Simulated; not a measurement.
# Exchange and kinetic functionals tested on atomic densities: P, Mg⁺, I²⁺, Lr³⁺, O⁴⁺, Ir⁴⁺

The task here is to estimate one member of a computed series from the others.

Program: a radial shooting solver on a logarithmic mesh, Libxc functionals. Level of theory: non-relativistic Kohn-Sham, exchange-only PBE, spin-polarised, spherical densities, point nucleus; open shells are filled with parallel spins first. These are calculated values, not measurements, unless marked.

### Starting point

```
species : P ([Ne] 3s2 3p3), Mg⁺ ([Ne] 3s1), I²⁺ ([Kr] 4d10 5s2 5p3), Lr³⁺ ([Rn] 5f14), O⁴⁺ ([He] 2s2), Ir⁴⁺ ([Xe] 4f14 5d5)
```

Set-up of the first run:

Settings of this run:

```text
Z 15
configuration [Ne] 3s2 3p3
relativity non-relativistic
functional pbe,
spin polarised
nucleus point
```

Steps of the session up to this table: P, [Ne] 3s2 3p3.

One table of the session follows, with a row left open; its other results are not shown here.

It belongs to the step «P, [Ne] 3s2 3p3». Sizes of the orbitals, from the radial functions (bohr):

| level | <r> | outermost maximum (interpolated) | 90 % within | nodes |
| --- | --- | --- | --- | --- |
| 2s up | 0.5224 | 0.420 | 0.821 | 1 |
| 2s down | 0.5221 | 0.421 | 0.820 | 1 |
| 2p up | 0.4865 | 0.354 | 0.814 | 0 |
| 2p down | 0.4861 | 0.355 | 0.813 | 0 |
| 3s up | 1.900 | 1.58 | 2.89 | 2 |
| 3s down | ? | ? | ? | ? |
| 3p up | 2.362 | 1.83 | 3.75 | 1 |
| 3p down | 2.638 | 1.85 | 4.38 | 1 |

**Question.** Estimate the row for 3s down.

The run gave: <r>: 1.925; outermost maximum (interpolated): 1.56; 90 % within: 2.97; nodes: 2. In the column «<r>» it lies between 3s up (1.900) and 3p up (2.362).

Run times: 6 timed runs behind this needed 0.12 to 0.48 s of wall time each (median 0.24 s), on one thread (processor not recorded).
